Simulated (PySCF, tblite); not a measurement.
**C7H16BFO: geometry, infrared bands and NMR shifts**

Aim: predict the infrared bands and NMR shifts of C7H16BFO (`C[C@@H](CF)OBC(C)(C)C`).

Programs: tblite 0.8.0 and PySCF 2.14.0, with density-fitted response routines of our own. Each step states its level of theory. These are calculated values for one molecule in the gas phase, unless marked as measured. Atoms count from 0, in the outputs and in this text.

## 1. The starting structure

26 atoms, charge 0, multiplicity 1; geometry from: force field or distance geometry start.

Bonds of the start (Å): C0–C1 1.49, C1–C2 1.55, C2–F3 1.36, C1–O4 1.41, O4–B5 1.47, B5–C6 1.58, C6–C7 1.50, C6–C8 1.52, C6–C9 1.51, C0–H10 1.12, C0–H11 1.11, C0–H12 1.10, C1–H13 1.10, C2–H14 1.10, C2–H15 1.13, B5–H16 1.18, C7–H17 1.11, C7–H18 1.09, C7–H19 1.12, C8–H20 1.10, C8–H21 1.10, C8–H22 1.12, C9–H23 1.11, C9–H24 1.12, C9–H25 1.10.

## 2. Geometry optimisation with GFN2-xTB

Job settings and geometry (Å):

```
{"job": {"kind": "relax", "xc": "GFN2-xTB", "basis": "xTB"}, "charge": 0, "multiplicity": 1}
C      2.448500     1.188600    -0.304400
C      1.902500    -0.197800    -0.237500
C      2.975700    -1.215800     0.225700
F      4.004400    -1.200500    -0.670800
O      0.927000    -0.270600     0.774300
B     -0.249800    -0.828200     0.093000
C     -1.587700     0.005300     0.071000
C     -2.420400    -0.490900    -1.078200
C     -2.276400    -0.209900     1.405400
C     -1.369900     1.488400    -0.115600
H      2.089900     1.784000     0.568500
H      3.559400     1.141700    -0.235400
H      2.133900     1.649900    -1.249200
H      1.467600    -0.591000    -1.171200
H      2.492000    -2.208800     0.251700
H      3.326500    -0.925000     1.264800
H     -0.319200    -1.983000    -0.143700
H     -1.759500    -0.977600    -1.824000
H     -2.953100     0.339500    -1.548700
H     -3.144300    -1.276600    -0.753600
H     -2.393900    -1.291300     1.534200
H     -1.650500     0.158000     2.231400
H     -3.265900     0.318400     1.419000
H     -1.306500     1.945800     0.897500
H     -2.198100     1.949700    -0.703600
H     -0.453000     1.720100    -0.687000
```

On the command line:

```
$ OMP_NUM_THREADS=1 python probes_run.py task.json out
```

This one command runs all jobs of the session in turn.

Standard output:

```text
step      E/eV     max force
  0    -902.52972    2.831
  1    -902.89104    1.386
  2    -903.01611    1.310
  3    -903.08791    0.929
  4    -903.17516    0.394
  5    -903.19805    0.474
  6    -903.24490    0.634
  7    -903.27441    0.540
  8    -903.31247    0.559
  9    -903.34859    0.489
 10    -903.38997    0.426
 11    -903.42730    0.414
 12    -903.46354    0.436
 13    -903.50053    0.480
 14    -903.54016    0.461
 15    -903.57727    0.400
 16    -903.60758    0.413
 17    -903.63156    0.361
 18    -903.65356    0.321
 19    -903.67695    0.328
 20    -903.70330    0.344
 21    -903.73152    0.355
 22    -903.75776    0.363
 23    -903.77949    0.291
 24    -903.79619    0.236
 25    -903.80780    0.201
 26    -903.81670    0.197
 27    -903.82693    0.235
 28    -903.84049    0.262
 29    -903.85691    0.303
 30    -903.87616    0.275
 31    -903.89597    0.301
 32    -903.91532    0.335
 33    -903.93189    0.283
 34    -903.94758    0.268
 35    -903.96015    0.288
 36    -903.97463    0.244
 37    -903.98584    0.255
 38    -904.00077    0.255
 39    -904.01273    0.243
 40    -904.02450    0.245
 41    -904.03417    0.257
 42    -904.04260    0.237
 43    -904.05018    0.217
 44    -904.05819    0.196
 45    -904.06763    0.208
 46    -904.07210    0.175
 47    -904.07666    0.120
 48    -904.07882    0.107
 49    -904.08111    0.152
 50    -904.08340    0.156
 51    -904.08548    0.087
 52    -904.08690    0.079
 53    -904.08809    0.105
 54    -904.08947    0.119
 55    -904.09119    0.096
 56    -904.09279    0.082
 57    -904.09421    0.093
 58    -904.09551    0.089
 59    -904.09665    0.074
 60    -904.09757    0.072
 61    -904.09848    0.067
 62    -904.09965    0.083
 63    -904.10113    0.103
 64    -904.10266    0.072
 65    -904.10397    0.074
 66    -904.10522    0.084
 67    -904.10667    0.100
 68    -904.10830    0.106
 69    -904.10977    0.077
 70    -904.11108    0.117
 71    -904.11242    0.101
 72    -904.11446    0.112
 73    -904.11627    0.082
 74    -904.11807    0.078
 75    -904.11953    0.075
 76    -904.12079    0.061
 77    -904.12176    0.054
 78    -904.12250    0.056
 79    -904.12316    0.052
 80    -904.12389    0.055
 81    -904.12470    0.061
 82    -904.12548    0.063
 83    -904.12618    0.070
 84    -904.12684    0.055
 85    -904.12752    0.053
 86    -904.12829    0.057
 87    -904.12914    0.063
 88    -904.13013    0.075
 89    -904.13121    0.073
 90    -904.13222    0.063
 91    -904.13298    0.056
 92    -904.13359    0.057
 93    -904.13415    0.057
 94    -904.13478    0.059
 95    -904.13549    0.061
 96    -904.13637    0.080
 97    -904.13745    0.076
 98    -904.13887    0.082
 99    -904.14051    0.089
100    -904.14244    0.100
101    -904.14451    0.113
102    -904.14719    0.129
103    -904.14910    0.209
104    -904.15217    0.118
105    -904.15459    0.130
106    -904.15665    0.086
107    -904.15918    0.087
108    -904.16215    0.101
109    -904.16417    0.097
110    -904.16582    0.079
111    -904.16690    0.093
112    -904.16846    0.072
113    -904.16958    0.056
114    -904.17055    0.054
115    -904.17135    0.056
116    -904.17235    0.062
117    -904.17326    0.054
118    -904.17414    0.055
119    -904.17495    0.050
120    -904.17563    0.047
121    -904.17602    0.043
122    -904.17627    0.032
123    -904.17647    0.034
124    -904.17663    0.025
125    -904.17676    0.025
126    -904.17690    0.027
127    -904.17712    0.031
128    -904.17742    0.039
129    -904.17776    0.042
130    -904.17804    0.034
131    -904.17827    0.033
132    -904.17848    0.028
133    -904.17872    0.032
134    -904.17890    0.032
135    -904.17905    0.028
136    -904.17920    0.025
137    -904.17938    0.027
138    -904.17956    0.027
139    -904.17971    0.028
140    -904.17986    0.026
141    -904.18003    0.028
142    -904.18022    0.026
143    -904.18044    0.030
144    -904.18064    0.029
145    -904.18085    0.034
146    -904.18103    0.025
147    -904.18116    0.019
148    -904.18123    0.017
149    -904.18129    0.017
150    -904.18137    0.021
151    -904.18148    0.022
152    -904.18158    0.022
153    -904.18166    0.018
154    -904.18172    0.018
155    -904.18180    0.020
156    -904.18191    0.025
157    -904.18203    0.029
158    -904.18216    0.028
159    -904.18228    0.020
160    -904.18238    0.035
161    -904.18245    0.020
162    -904.18252    0.015
163    -904.18257    0.014
164    -904.18261    0.012
165    -904.18265    0.013
166    -904.18268    0.010
167    -904.18271    0.011
168    -904.18274    0.010
169    -904.18277    0.011
170    -904.18280    0.011
171    -904.18284    0.013
172    -904.18289    0.017
173    -904.18297    0.019
174    -904.18307    0.016
175    -904.18316    0.016
176    -904.18322    0.027
177    -904.18328    0.017
178    -904.18335    0.013
179    -904.18340    0.009
```

Relaxation path: (not every step is listed)

```csv
step,energy from step 0 (eV),largest force (eV/Å)
0,0.0000,2.8310
1,-0.3613,1.3862
2,-0.4864,1.3105
3,-0.5582,0.9288
4,-0.6454,0.3937
5,-0.6683,0.4744
6,-0.7152,0.6337
7,-0.7447,0.5401
8,-0.7827,0.5589
24,-1.2665,0.2357
40,-1.4948,0.2449
56,-1.5631,0.0819
72,-1.5847,0.1122
88,-1.6004,0.0754
104,-1.6224,0.1177
120,-1.6459,0.0471
136,-1.6495,0.0253
152,-1.6519,0.0217
168,-1.6530,0.0103
174,-1.6534,0.0157
175,-1.6534,0.0159
176,-1.6535,0.0268
177,-1.6536,0.0166
178,-1.6536,0.0126
179,-1.6537,0.0094
```

Distances of close pairs at the start and the end, largest changes first:

```csv
bond,before (Å),after (Å),change (Å)
O4–B5,1.470,1.329,-0.141
C2–H15,1.135,1.094,-0.040
C0–C1,1.492,1.526,+0.034
C8–H22,1.122,1.089,-0.033
B5–C6,1.576,1.608,+0.032
C6–C7,1.503,1.533,+0.030
C7–H19,1.117,1.087,-0.029
C0–H10,1.116,1.087,-0.028
```

The end geometry stands in the next job.

## 3. Vibrational analysis with GFN2-xTB

Job settings and geometry (Å):

```
{"job": {"kind": "ir", "xc": "GFN2-xTB", "basis": "xTB"}, "charge": 0, "multiplicity": 1}
C      2.958196     0.928547    -0.635919
C      2.152252    -0.310153    -0.256127
C      2.697687    -0.955002     1.024463
F      3.951484    -1.462501     0.803508
O      0.813599     0.052698    -0.006580
B     -0.249336    -0.483887    -0.596064
C     -1.689709     0.043953    -0.113016
C     -2.810876    -0.367373    -1.074389
C     -1.980556    -0.568842     1.268049
C     -1.698362     1.571998     0.027441
H      2.848277     1.689114     0.133392
H      4.007602     0.665226    -0.734560
H      2.599784     1.331941    -1.579251
H      2.203286    -1.053433    -1.066222
H      2.059268    -1.787570     1.337370
H      2.779381    -0.218502     1.829529
H     -0.132594    -1.333920    -1.412089
H     -2.639601     0.053042    -2.062661
H     -3.775660    -0.013521    -0.713493
H     -2.856374    -1.449509    -1.169824
H     -1.979569    -1.655583     1.213475
H     -1.224715    -0.259554     1.985967
H     -2.955811    -0.244084     1.628219
H     -0.905898     1.892778     0.698034
H     -2.653124     1.914158     0.424550
H     -1.539674     2.042592    -0.940528
```

Standard output:

```text
mode    cm-1     km/mol
  1     -13.2      0.12
  2      33.4      0.06
  3      61.5      0.31
  4      72.4      5.03
  5     112.6      2.70
  6     192.9      0.72
  7     195.6      0.05
  8     216.8      5.15
  9     237.6      0.14
 10     245.7      1.30
 11     254.4      0.91
 12     264.7      0.41
 13     297.7      2.99
 14     369.5      1.78
 15     385.2      0.46
 16     417.5      3.08
 17     434.9      0.90
 18     484.2      2.28
 19     537.3      5.54
 20     774.9      5.03
 21     794.3     78.08
 22     881.7      2.06
 23     912.5     24.84
 24     919.1      2.15
 25     946.4      6.19
 26     962.3      0.03
 27     968.4      1.84
 28     969.7      2.36
 29    1027.7      5.88
 30    1037.2      7.25
 31    1055.5    103.18
 32    1083.9     65.68
 33    1107.9      8.55
 34    1132.7      7.08
 35    1134.6      8.72
 36    1208.6     11.11
 37    1212.1      3.29
 38    1232.5     17.83
 39    1248.5     32.32
 40    1277.2     11.41
 41    1315.7      8.18
 42    1328.3     91.28
 43    1335.3    219.92
 44    1396.8      0.28
 45    1397.3      8.01
 46    1403.4      1.50
 47    1424.4      1.97
 48    1444.2      1.50
 49    1473.9      4.70
 50    1488.2      3.46
 51    1492.2      0.12
 52    1500.4      0.30
 53    1501.6      0.25
 54    1506.6      2.92
 55    1508.3      3.21
 56    1519.4      5.84
 57    2500.3    175.62
 58    2869.2     43.31
 59    2952.3     27.67
 60    2960.3     26.63
 61    3004.0      1.68
 62    3006.1      5.52
 63    3012.2    146.93
 64    3022.5     18.06
 65    3027.3      9.31
 66    3032.9     85.36
 67    3035.1     33.61
 68    3038.8     42.03
 69    3044.0     15.94
 70    3046.5     51.85
 71    3049.2     17.67
 72    3053.6     14.85
```

The strongest bands and the atoms that carry them (share of the mass-weighted mode):

```csv
cm⁻¹,km/mol,atoms
794,78.1,"H16 52 %, B5 37 %"
1056,103.2,"C2 50 %, F3 36 %"
1084,65.7,H16 56 %
1328,91.3,"H13 22 %, H15 17 %, B5 15 %, C1 12 %"
1335,219.9,"B5 37 %, O4 22 %"
2500,175.6,H16 93 %
3012,146.9,"H18 48 %, H24 25 %, H22 17 %"
3033,85.4,"H17 47 %, H19 20 %, H25 18 %"
```

## 4. Shielding tensors: PBE0/pcSseg-1

Settings changed since step 3:

```diff
@@ -1,2 +1,2 @@
-{"job": {"kind": "ir", "xc": "GFN2-xTB", "basis": "xTB"}, "charge": 0, "multiplicity": 1}
+{"job": {"kind": "nmr", "xc": "PBE0", "basis": "pcSseg-1"}, "charge": 0, "multiplicity": 1}
 C      2.958196     0.928547    -0.635919
```

Method: GIAO PBE0/pcSseg-1 NMR shielding, non-relativistic, gas phase.

Standard output:

```text
coarse grid: 20784 points
cycle   1  E = -475.5305948400  dE =  9.507e-01  |g| = 7.806e-01  |ddm| = 4.172e+00
cycle   2  E = -475.4338253308  dE =  9.677e-02  |g| = 1.085e+00  |ddm| = 1.426e+00
cycle   3  E = -475.6506418944  dE = -2.168e-01  |g| = 1.220e-01  |ddm| = 8.897e-01
cycle   4  E = -475.6531321980  dE = -2.490e-03  |g| = 4.870e-02  |ddm| = 1.127e-01
cycle   5  E = -475.6535747467  dE = -4.425e-04  |g| = 1.234e-02  |ddm| = 4.148e-02
cycle   6  E = -475.6536012582  dE = -2.651e-05  |g| = 3.762e-03  |ddm| = 1.163e-02
cycle   7  E = -475.6536038202  dE = -2.562e-06  |g| = 6.852e-04  |ddm| = 2.846e-03
final grid: 198432 points
cycle   8  E = -475.7320226279  dE = -8.060e-05  |g| = 1.412e-02  |ddm| = 4.311e-02
cycle   9  E = -475.7319888244  dE =  3.380e-05  |g| = 1.959e-02  |ddm| = 2.430e-02
cycle  10  E = -475.7320663559  dE = -7.753e-05  |g| = 2.097e-03  |ddm| = 1.376e-02
cycle  11  E = -475.7320672255  dE = -8.696e-07  |g| = 3.976e-04  |ddm| = 1.934e-03
cycle  12  E = -475.7320672514  dE = -2.586e-08  |g| = 1.575e-04  |ddm| = 4.066e-04
cycle  13  E = -475.7320672553  dE = -3.888e-09  |g| = 3.638e-05  |ddm| = 1.194e-04
cycle  14  E = -475.7320672555  dE = -2.117e-10  |g| = 1.016e-05  |ddm| = 3.567e-05
converged SCF energy = -475.7320672555

GIAO shielding tensors (ppm)
atom      isotropic    diamagn.    paramagn.     s11        s22        s33       span
  0 C      164.212     247.382     -83.170    152.616    154.777    185.241     32.625
  1 C      105.447     239.182    -133.736     77.749     84.085    154.507     76.758
  2 C       96.729     248.564    -151.835     66.242     79.002    144.942     78.700
  3 F      427.069     465.600     -38.531    396.643    419.338    465.226     68.583
  4 O      113.562     403.602    -290.040    -75.224    111.163    304.747    379.971
  5 B       49.501     196.440    -146.939      8.981     53.038     86.483     77.503
  6 C      161.328     248.691     -87.363    153.258    161.695    169.031     15.773
  7 C      156.988     247.412     -90.424    139.346    146.744    184.875     45.530
  8 C      159.130     249.913     -90.783    138.096    153.255    186.038     47.942
  9 C      159.061     249.931     -90.870    141.011    150.903    185.269     44.258
 10 H       30.366      30.201       0.166     27.278     28.565     35.256      7.978
 11 H       30.054      27.448       2.606     25.478     28.496     36.187     10.709
 12 H       30.277      30.080       0.196     26.519     28.394     35.916      9.397
 13 H       27.374      30.852      -3.478     24.812     27.788     29.522      4.710
 14 H       27.059      31.096      -4.037     22.746     28.299     30.130      7.384
 15 H       27.215      30.577      -3.362     23.620     28.055     29.970      6.350
 16 H       26.229      34.418      -8.189     24.620     25.087     28.980      4.360
 17 H       30.577      31.174      -0.597     26.722     28.019     36.991     10.269
 18 H       31.033      31.136      -0.103     27.486     29.079     36.533      9.047
 19 H       30.495      31.036      -0.541     26.688     27.942     36.853     10.165
 20 H       30.846      32.650      -1.804     27.606     27.893     37.038      9.432
 21 H       30.926      33.529      -2.603     26.262     29.965     36.551     10.289
 22 H       31.072      32.509      -1.437     27.681     28.738     36.796      9.115
 23 H       30.346      33.841      -3.494     25.595     29.804     35.640     10.045
 24 H       31.174      32.921      -1.747     27.654     29.067     36.800      9.146
 25 H       30.905      33.085      -2.180     27.580     28.026     37.109      9.529
```

It took 3.9 min on 1 thread of Intel Xeon at 2.50GHz, shared host; peak memory 1.1 GiB.

Shifts follow as δ = σ(reference) − σ, with reference shieldings (ppm) from runs at the same level and on the same kind of geometry: 1H TMS 31.72, 13C TMS 186.9, 19F CFCl3 170.9, 17O H2O 336.1, 11B BF3·OEt2 100.1. The references are single molecules in the gas phase, so shifts against H2O, NH3 or PH3 are not on the usual liquid scales. Atoms listed in one row are averaged.

```csv
atoms,environment,σ (ppm),δ (ppm),δ scaled to CDCl3
C2,sp3 CH2 bonded to F,96.7,90.2,86.1
C1,sp3 CH bonded to O,105.4,81.5,77.6
"C7, C8, C9",methyl carbon,158.4,28.5,25.9
C6,fully substituted sp3 carbon bonded to B,161.3,25.6,23.1
C0,methyl carbon,164.2,22.7,20.3
H16,"hydrogen on a boron bonded to C, O",26.23,5.49,–
H14,hydrogen on an sp3 CH2 bonded to F,27.06,4.66,4.50
H15,hydrogen on an sp3 CH2 bonded to F,27.21,4.50,4.35
H13,hydrogen on an sp3 CH bonded to O,27.37,4.34,4.20
"H10, H11, H12",hydrogen on a methyl carbon,30.23,1.48,1.51
"H17, H18, H19, H20, H21 and 4 more",hydrogen on a methyl carbon,30.82,0.90,0.95
F3,fluorine on an sp3 carbon,427.1,-256.1,–
O4,"oxygen bonded to C, B",113.6,222.5,–
B5,"boron bonded to C, O, H",49.5,50.6,–
```

The scaled column applies a straight-line fit of computed shieldings to shifts measured in CDCl3, and one for carbons that bear F (root-mean-square error 0.16 ppm for H, 1.9 ppm for C).

Charges from the same density, by scheme (e):

```csv
atoms,Mulliken,IAO,Hirshfeld,ESP fit
C0,-0.22,-0.43,-0.12,-0.54
C1,-0.07,0.09,0.05,0.51
C2,0.22,0.04,0.02,-0.06
F3,-0.34,-0.33,-0.11,-0.23
O4,-0.47,-0.35,-0.13,-0.52
B5,0.51,0.26,0.19,0.36
C6,-0.68,-0.09,-0.05,0.56
"C7, C8, C9",-0.18,-0.41,-0.12,-0.50
```

Mayer bond orders: C0–C1 1.04, C1–C2 1.00, C2–F3 0.89, C1–O4 0.82, O4–B5 1.25, B5–C6 0.88, C6–C7 1.03, C6–C8 1.02, C6–C9 1.02.

The fields below are evaluated on a grid from the run's orbitals.

Frontier orbitals at PBE0/pcSseg-1, with the share of their density that lies nearest to each atom:

```csv
orbital,energy (eV),lies on
HOMO,-7.84,C6 27 %; B5 19 %; H16 14 %
LUMO,-0.13,B5 44 %; H16 15 %; O4 12 %
```

ELF in a plane through or near 9 of the atoms.

Values, 10 rows by 14 columns:
```
0.00 0.00 0.00 0.00 0.00 0.00 0.00 0.00 0.00 0.00 0.00 0.00 0.00 0.00
0.00 0.00 0.00 0.00 0.04 0.00 0.00 0.00 0.00 0.00 0.00 0.00 0.00 0.00
0.00 0.00 0.01 0.09 0.98 0.90 0.00 0.01 0.87 0.47 0.00 0.00 0.00 0.00
0.00 0.01 0.96 0.92 0.79 0.33 0.07 0.01 0.29 0.11 0.02 0.04 0.00 0.00
0.00 0.01 0.97 0.96 0.84 0.30 0.79 0.27 0.52 0.39 0.45 0.98 0.11 0.00
0.00 0.00 0.09 0.04 0.73 0.58 0.61 0.26 0.69 0.67 0.50 0.98 0.11 0.00
0.00 0.05 0.77 0.72 0.13 0.18 0.21 0.08 0.28 0.44 0.03 0.01 0.00 0.00
0.00 0.01 0.48 0.56 0.92 1.00 0.04 0.01 0.96 0.99 0.13 0.00 0.00 0.00
0.00 0.00 0.00 0.00 0.38 0.54 0.00 0.00 0.42 0.67 0.02 0.00 0.00 0.00
0.00 0.00 0.00 0.00 0.00 0.00 0.00 0.00 0.00 0.00 0.00 0.00 0.00 0.00
```
The map spans 13.3 Å across and 9.5 Å up, centred on the molecule. Atoms in the plane (x, y in Å): C0 (-2.9, 1.3), C1 (-2.1, 0.0), F3 (-4.0, -1.4), O4 (-0.8, 0.1), C6 (1.7, 0.0), H11 (-4.0, 1.2), H12 (-2.5, 2.2), H14 (-2.2, -2.1), H20 (1.9, -2.1).

log10 of the density (e/Å³) in the same plane.

Ten even steps from ' ' (-4.0) to '@' (1.2):
```
                                                        
                                                        
          ....::::::....      ..........                
        ..::--======--::..  ..::----::::..              
      ..::--==++****++--::..::====++==--::..            
    ..::--++++**####++==--::--==++++++==--::::..        
    ::--++**##%%%%##++==========++**++======--::..      
    ::==++##%%%%%%##**++++++++++******++++++==--::..    
    ::--++######%%##########****######********==--..    
    ..--==++++**##@@%%%%@@%%####%%@@%%######**++--..    
    ..--==++++**##%%##%%@@%%####%%%%####******==--..    
    --++**%%####%%##****##******######**++++==--::..    
    --++##@@@@%%%%##**++++++++++**##****++==--::..      
    --++##@@@@##%%%%**++======++**####**++--::..        
    ::==**##****####**++--::--++**####++==--::          
    ..--==++++++++**++==--::::==++****++--::..          
        ..::::--====--::......----====--::..            
            ....::::::..      ..::::::::..              
                                                        
                                                        
```
The map spans 13.3 Å across and 9.5 Å up, centred on the molecule. Atoms in the plane (x, y in Å): C0 (-2.9, 1.3), C1 (-2.1, 0.0), F3 (-4.0, -1.4), O4 (-0.8, 0.1), C6 (1.7, 0.0), H11 (-4.0, 1.2), H12 (-2.5, 2.2), H14 (-2.2, -2.1), H20 (1.9, -2.1).

On the surface of density 0.002 e/bohr³ the electrostatic potential runs from -0.89 V near F3 to 0.93 V near B5.

## 5. Summary of results

| quantity | value |
| --- | --- |
| strongest single infrared mode (GFN2-xTB) | 1335 cm⁻¹, 220 km/mol |
| zero-point energy (GFN2-xTB) | 139.2 kcal/mol |
| 13C shifts against TMS (PBE0/pcSseg-1) | 90.2, 81.5, 28.5, 25.6, 22.7 ppm |
| 1H shifts against TMS (PBE0/pcSseg-1) | 5.49, 4.66, 4.50, 4.34, 1.48, 0.90 ppm |
| 19F shifts against CFCl3 (PBE0/pcSseg-1) | -256.1 ppm |
| 17O shifts against H2O (PBE0/pcSseg-1) | 222.5 ppm |
| 11B shifts against BF3·OEt2 (PBE0/pcSseg-1) | 50.6 ppm |
| surface potential, least and greatest | -0.89 V and 0.93 V |

What this shows: Relaxing lowered the energy by 1.654 eV in 179 steps; the bonded pair that moved most is O4–B5, from 1.470 to 1.329 Å. The lowest mode is slightly imaginary (13i cm⁻¹), a soft motion within the noise of the Hessian, so the minimum is not strictly shown. The strongest single mode, at 1335 cm⁻¹, is spread over many atoms; the largest shares are those of B5, O4. GFN2-xTB is a fitted tight-binding method: band positions and strengths are rough. Its intensities can rank the bands wrongly. The most deshielded carbon is C2 (sp3 CH2 bonded to F), at 90.2 ppm: deshielded by the electronegative neighbour. At PBE0/pcSseg-1: The widest tensor belongs to O4: span 380 ppm, with a paramagnetic part of -290 ppm.
